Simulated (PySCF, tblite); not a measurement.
# CH4B3Cl2 radical: geometry, infrared bands and EPR parameters

Wanted: the infrared bands and EPR parameters of CH4B3Cl2 radical (`B[C](B)B(Cl)Cl`), by calculation.

The runs use tblite 0.8.0 and PySCF 2.14.0, with density-fitted response routines of our own; the level of theory stands in each step. All values are computed, except where a source is named. Atoms count from 0, in the outputs and in this text.

### 1 The molecule as given

10 atoms, charge 0, multiplicity 2; geometry from: force field or distance geometry start.

Bonds of the start (Å): B0–C1 1.59, C1–B2 1.59, C1–B3 1.60, B3–Cl4 1.84, B3–Cl5 1.84, B0–H6 1.20, B0–H7 1.19, B2–H8 1.19, B2–H9 1.19.

### 2 Optimising the geometry with GFN2-xTB

What the job is given:

```
{"job": {"kind": "relax", "xc": "GFN2-xTB", "basis": "xTB"}, "charge": 0, "multiplicity": 2}
B     -1.545100    -0.468300    -0.163300
C     -0.096800     0.010200    -0.604100
B      0.250400     1.469300    -0.064000
B      0.962000    -0.922000     0.145900
Cl     2.418300    -1.497800    -0.823800
Cl     1.058700    -0.758700     1.975700
H     -2.192100    -0.919600    -1.063400
H     -1.695400    -1.038700     0.873700
H      1.395000     1.775700    -0.148400
H     -0.546200     2.354400    -0.150800
```

On the command line:

```console
$ OMP_NUM_THREADS=1 python probes_run.py task.json out
```

The driver reads the jobs from task.json and runs them one after another.

Output:

```text
step      E/eV     max force
  0    -460.12283    4.244
  1    -460.62678    3.005
  2    -461.28517    1.322
  3    -461.34170    0.660
  4    -461.38747    0.591
  5    -461.41824    0.611
  6    -461.44182    0.520
  7    -461.45802    0.377
  8    -461.47722    0.460
  9    -461.50091    0.679
 10    -461.53153    0.721
 11    -461.56489    0.649
 12    -461.59828    0.621
 13    -461.62777    0.396
 14    -461.64482    0.331
 15    -461.65498    0.292
 16    -461.66655    0.314
 17    -461.67417    0.257
 18    -461.67952    0.216
 19    -461.68385    0.158
 20    -461.68727    0.204
 21    -461.69052    0.191
 22    -461.69305    0.116
 23    -461.69421    0.080
 24    -461.69479    0.069
 25    -461.69531    0.065
 26    -461.69589    0.081
 27    -461.69662    0.082
 28    -461.69751    0.087
 29    -461.69856    0.097
 30    -461.69994    0.122
 31    -461.70228    0.188
 32    -461.70672    0.245
 33    -461.71332    0.279
 34    -461.71997    0.251
 35    -461.72638    0.179
 36    -461.72876    0.195
 37    -461.73106    0.202
 38    -461.73317    0.162
 39    -461.73817    0.138
 40    -461.74051    0.155
 41    -461.74485    0.137
 42    -461.74662    0.201
 43    -461.74870    0.204
 44    -461.75057    0.124
 45    -461.75374    0.163
 46    -461.76146    0.273
 47    -461.76563    0.186
 48    -461.76930    0.159
 49    -461.77385    0.209
 50    -461.77818    0.225
 51    -461.78211    0.236
 52    -461.78563    0.202
 53    -461.78847    0.136
 54    -461.79009    0.136
 55    -461.79141    0.131
 56    -461.79247    0.091
 57    -461.79353    0.102
 58    -461.79481    0.079
 59    -461.79637    0.119
 60    -461.79774    0.114
 61    -461.79884    0.114
 62    -461.80014    0.126
 63    -461.80150    0.148
 64    -461.80341    0.095
 65    -461.80512    0.154
 66    -461.80733    0.090
 67    -461.80759    0.239
 68    -461.80970    0.136
 69    -461.81113    0.087
 70    -461.81102    0.272
 71    -461.81475    0.081
 72    -461.81680    0.066
 73    -461.81532    0.347
 74    -461.82060    0.045
 75    -461.82232    0.056
 76    -461.82141    0.306
 77    -461.82538    0.050
 78    -461.82649    0.054
 79    -461.82669    0.241
 80    -461.82908    0.066
 81    -461.83003    0.054
 82    -461.82961    0.245
 83    -461.83246    0.053
 84    -461.83324    0.056
 85    -461.83319    0.173
 86    -461.83470    0.064
 87    -461.83522    0.066
 88    -461.83591    0.144
 89    -461.83727    0.079
 90    -461.83808    0.080
 91    -461.83983    0.143
 92    -461.84182    0.078
 93    -461.84322    0.089
 94    -461.83752    0.275
 95    -461.84631    0.136
 96    -461.84763    0.076
 97    -461.84576    0.199
 98    -461.84980    0.076
 99    -461.85049    0.070
100    -461.85209    0.109
101    -461.85345    0.074
102    -461.85718    0.090
103    -461.85908    0.083
104    -461.85987    0.060
105    -461.86030    0.053
106    -461.86050    0.031
107    -461.86058    0.029
108    -461.86077    0.030
109    -461.86098    0.036
110    -461.86134    0.059
111    -461.86179    0.039
112    -461.86236    0.072
113    -461.86300    0.052
114    -461.86377    0.045
115    -461.86422    0.040
116    -461.86443    0.030
117    -461.86459    0.032
118    -461.86471    0.039
119    -461.86488    0.030
120    -461.86499    0.027
121    -461.86504    0.012
122    -461.86506    0.009
```

Relaxation path: (not every step is listed)

| step | energy from step 0 (eV) | largest force (eV/Å) |
| --- | --- | --- |
| 0 | 0.0000 | 4.2443 |
| 1 | -0.5039 | 3.0047 |
| 2 | -1.1623 | 1.3223 |
| 3 | -1.2189 | 0.6599 |
| 4 | -1.2646 | 0.5914 |
| 5 | -1.2954 | 0.6108 |
| 6 | -1.3190 | 0.5195 |
| 7 | -1.3352 | 0.3768 |
| 8 | -1.3544 | 0.4604 |
| 18 | -1.5567 | 0.2160 |
| 28 | -1.5747 | 0.0873 |
| 38 | -1.6103 | 0.1620 |
| 48 | -1.6465 | 0.1594 |
| 58 | -1.6720 | 0.0791 |
| 68 | -1.6869 | 0.1356 |
| 78 | -1.7037 | 0.0539 |
| 88 | -1.7131 | 0.1436 |
| 98 | -1.7270 | 0.0759 |
| 108 | -1.7379 | 0.0297 |
| 117 | -1.7418 | 0.0321 |
| 118 | -1.7419 | 0.0389 |
| 119 | -1.7421 | 0.0302 |
| 120 | -1.7422 | 0.0269 |
| 121 | -1.7422 | 0.0121 |
| 122 | -1.7422 | 0.0088 |

Close pairs (by a distance rule), those that changed most:

| bond | before (Å) | after (Å) | change (Å) |
| --- | --- | --- | --- |
| B3–Cl4 | 1.842 | 1.741 | -0.101 |
| B3–Cl5 | 1.840 | 1.741 | -0.098 |
| C1–B2 | 1.594 | 1.520 | -0.075 |
| C1–B3 | 1.598 | 1.527 | -0.071 |
| B0–C1 | 1.588 | 1.520 | -0.068 |
| B0–H6 | 1.197 | 1.170 | -0.027 |
| B2–H9 | 1.194 | 1.170 | -0.024 |
| B0–H7 | 1.193 | 1.170 | -0.023 |

The final coordinates are the input of the step that follows.

### 3 Harmonic vibrations with GFN2-xTB

What the job is given:

```
{"job": {"kind": "ir", "xc": "GFN2-xTB", "basis": "xTB"}, "charge": 0, "multiplicity": 2}
B     -1.450033    -0.511702    -0.058998
C     -0.028809     0.023777    -0.011125
B      0.195977     1.433697    -0.531373
B      1.121020    -0.815538     0.541045
Cl     2.757065    -0.220284     0.570226
Cl     0.876416    -2.442705     1.110269
H     -2.005626    -0.594903    -1.085042
H     -2.006494    -0.831821     0.918995
H     -0.062756     1.689038    -1.643461
H      0.612123     2.275094     0.166936
```

Output:

```text
mode    cm-1     km/mol
  1      35.0      0.01
  2     125.8      0.00
  3     179.6     14.73
  4     183.5      0.05
  5     216.2      7.95
  6     251.1      0.10
  7     295.4      1.55
  8     318.8     22.19
  9     435.7     21.48
 10     466.8      5.21
 11     663.6      3.21
 12     706.7     45.85
 13     783.4    181.31
 14     787.5     85.89
 15     814.3     16.15
 16     854.4     18.67
 17    1093.3      0.01
 18    1122.0     23.19
 19    1152.8      6.74
 20    1187.2    150.09
 21    2612.2     54.36
 22    2615.8     34.11
 23    2640.0     11.39
 24    2643.2     83.72
```

Which atoms move in the most intense modes:

| cm⁻¹ | km/mol | atoms |
| --- | --- | --- |
| 707 | 45.9 | B3 78 % |
| 783 | 181.3 | H6 18 %, H8 17 %, H7 15 %, B0 14 % |
| 788 | 85.9 | H8 17 %, H6 16 %, H9 16 %, H7 15 % |
| 1122 | 23.2 | H6 20 %, H8 20 %, H7 17 %, H9 17 % |
| 1187 | 150.1 | C1 49 %, B3 21 %, B2 11 %, B0 10 % |
| 2612 | 54.4 | H8 44 %, H9 28 %, H6 15 % |
| 2616 | 34.1 | H6 40 %, H7 31 %, H8 14 %, H9 11 % |
| 2643 | 83.7 | H7 35 %, H6 26 %, H9 16 %, H8 12 % |

### 4 EPR parameters: B3LYP/pcH-1

Settings changed since step 3:

```diff
@@ -1,2 +1,2 @@
-{"job": {"kind": "ir", "xc": "GFN2-xTB", "basis": "xTB"}, "charge": 0, "multiplicity": 2}
+{"job": {"kind": "epr", "basis": "pcH-1"}, "charge": 0, "multiplicity": 2}
 B     -1.450033    -0.511702    -0.058998
```

With the program's defaults for keys left out, this is: UKS B3LYP, pcH-1 on B C Cl H, non-relativistic, mean-field spin-orbit, GIAO.

Output:

```text
UKS, coarse grid
  cycle   1  E = -1035.46566847  |g| = 2.67e-01
  cycle   2  E = -1035.46255423  |g| = 2.57e-01
  cycle   3  E = -1035.49491372  |g| = 5.77e-02
  cycle   4  E = -1035.49640780  |g| = 1.72e-02
  cycle   5  E = -1035.49656309  |g| = 5.89e-03
  cycle   6  E = -1035.49658344  |g| = 2.99e-03
  cycle   7  E = -1035.49658940  |g| = 4.83e-04
UKS, final grid
  cycle   1  E = -1035.49655971  |g| = 3.29e-04
  cycle   2  E = -1035.49655975  |g| = 3.35e-04
  cycle   3  E = -1035.49655980  |g| = 7.31e-05
  cycle   4  E = -1035.49655981  |g| = 5.01e-05
  cycle   5  E = -1035.49655981  |g| = 7.27e-06
E = -1035.49655981 Eh   <S^2> = 0.7534 (exact 0.7500)
g shifts (ppm)      1          2          3
  rmc          -132       -132       -132
  gc            -17         28         37
  oz_so        -172       3371       5940
  total        -320       3266       5846
hyperfine (MHz)  atom isotope    a_iso     a_fc   dipolar eigenvalues
    0   11B     -18.64     -18.64     -7.84     -0.51      8.35
    1   13C      33.57      33.85    -51.91    -51.72    103.63
    2   11B     -18.75     -18.74     -7.80     -0.47      8.28
    3   11B      18.46      18.31    -10.07     -6.53     16.60
    4  35Cl       1.80       1.48     -8.27     -7.62     15.89
    5  35Cl       1.81       1.49     -8.29     -7.63     15.93
    6    1H      85.68      85.68     -5.24     -1.92      7.15
    7    1H      66.75      66.76     -5.47     -2.86      8.33
    8    1H      86.63      86.63     -5.23     -1.89      7.12
    9    1H      67.08      67.09     -5.43     -2.86      8.29
```

Run time: 35 s. Hardware: 1 thread of Arm Neoverse V2, shared host; peak memory 0.72 GiB.

Principal g values 2.00200, 2.00559, 2.00816; g(iso) = 2.00525, against 2.00232 for a free electron.

Hyperfine couplings; where a row names several nuclei, a(iso) is their mean (it holds for fast rotation or exchange) and the dipolar term the largest among them:

| nuclei | isotope | a(iso) (MHz) | a(iso) (G, at g = 2.0023) | largest dipolar term (MHz) |
| --- | --- | --- | --- | --- |
| H6, H7, H8, H9 | 1H | 76.5 | 27.3 | 8.3 |
| C1 | 13C | 33.6 | 12.0 | 103.6 |
| B0, B2 | 11B | -18.7 | -6.7 | 8.4 |
| B3 | 11B | 18.5 | 6.6 | 16.6 |
| Cl4, Cl5 | 35Cl | 1.8 | 0.6 | 15.9 |

Mulliken spin populations:

| atom | value (e) |
| --- | --- |
| B0 | 0.01 |
| C1 | 0.68 |
| B2 | 0.00 |
| B3 | 0.09 |
| Cl4 | 0.04 |
| Cl5 | 0.04 |
| H6 | 0.04 |
| H7 | 0.03 |
| H8 | 0.04 |
| H9 | 0.03 |

In first order the couplings over 0.8 MHz of 1H, 11B, 35Cl give 980 distinct lines over 172.9 G, if the averaged nuclei exchange fast; the same motion can average rows kept apart here too.

The fields below are evaluated on a grid from the run's orbitals.

ELF in a plane through or near 6 of the atoms.

Ten even steps from '0' (0.00) to '9' (0.94):
```
0000000000000000000000000000
0000000000000000000000000000
0000000000000000000000000000
0000000000123300002221000000
0000000011247610026765310000
0000001455678830169998863100
0000013788522420169316986200
0000013788152452138235997310
0000000233349986448988876200
0000000001478438711764311000
0000000001588238710542100000
0000001344249986448988764100
0000014788281552148327987310
0000014788523410278246986200
0000001344678710279988864100
0000000001357500147775421000
0000000000123200013331100000
0000000000000000000000000000
0000000000000000000000000000
0000000000000000000000000000
```
The map spans 10.1 Å across and 9.4 Å up, centred on the molecule. Atoms in the plane (x, y in Å): B0 (-0.8, 1.3), C1 (0.0, 0.0), B2 (-0.9, -1.3), B3 (1.5, 0.0), Cl4 (2.4, -1.5), Cl5 (2.4, 1.4).

log10 of the density (e/Å³) in the same plane.

Ten even steps from ' ' (-4.0) to '@' (1.3):
```
                                                        
                      ......                            
              ....::::::::::::::..::::::::::::....      
            ..::::------==----::------======----::..    
          ..::----==++++++++==--====++++++++++==--::..  
        ..::--==++++********++====++**######**++==--::..
        ..::--==++**######**++++++**##%%%%%%##**++==--..
        ..::--==++**##@@%%##****++**##%%@@%%##**++==--..
        ..::--==++++**##########****########**++++----..
        ..::::--==++**####%%%%############**++++==--::..
        ..::::--==++**####%%%%##########****++====--::  
        ..::--==++****##########****########**++==--::..
      ....----++++**##@@%%##********##%%%%####**++----..
      ....::--++++**######**++++++**##%%@@%%##**++----..
        ..::--==++++********++==++**########**++==--::..
          ..::----==++++++====--====++****++++==--::..  
            ..::::------------::----========----::..    
              ....::::::::::::..::::------::::....      
                      ....            ....              
                                                        
```
The map spans 10.1 Å across and 9.4 Å up, centred on the molecule. Atoms in the plane (x, y in Å): B0 (-0.8, 1.3), C1 (0.0, 0.0), B2 (-0.9, -1.3), B3 (1.5, 0.0), Cl4 (2.4, -1.5), Cl5 (2.4, 1.4).

On the surface of density 0.002 e/bohr³ the electrostatic potential runs from -0.41 V near Cl5 to 1.82 V near B2.

The spin density lies nearest to C1 52 %; B3 12 %.

### 5 Outcome

| quantity | value |
| --- | --- |
| strongest single infrared mode (GFN2-xTB) | 783 cm⁻¹, 181 km/mol |
| zero-point energy (GFN2-xTB) | 31.7 kcal/mol |
| g(iso) (B3LYP) | 2.00525 |
| ⟨S²⟩ | 0.753 (exact 0.75) |
| largest a(iso) (averaged by class) | 1H on H6, H7, H8, H9, 76.5 MHz |
| potential on the surface of density 0.002 e/bohr³, 1st and 99th percentile | -0.41 V and 1.82 V |

The optimisation took 122 steps and gained 1.742 eV; among the close pairs (by a distance rule), B3–Cl4 changed most, from 1.842 to 1.741 Å. No mode is imaginary among the 24: a minimum at this level. The strongest single mode, at 783 cm⁻¹, has its largest shares on H6, H8, H7 and B0 (the list is cut at 4 atoms). Unscaled tight-binding wavenumbers are off by several per cent, some by more. Its intensities can rank the bands wrongly. Most of the unpaired spin sits on C1 (0.68 e). The isotropic g lies 2.9 ppt above the free-electron value. The conformer search found further structures of the same energy, which may be mirror or relabelled copies of this one.
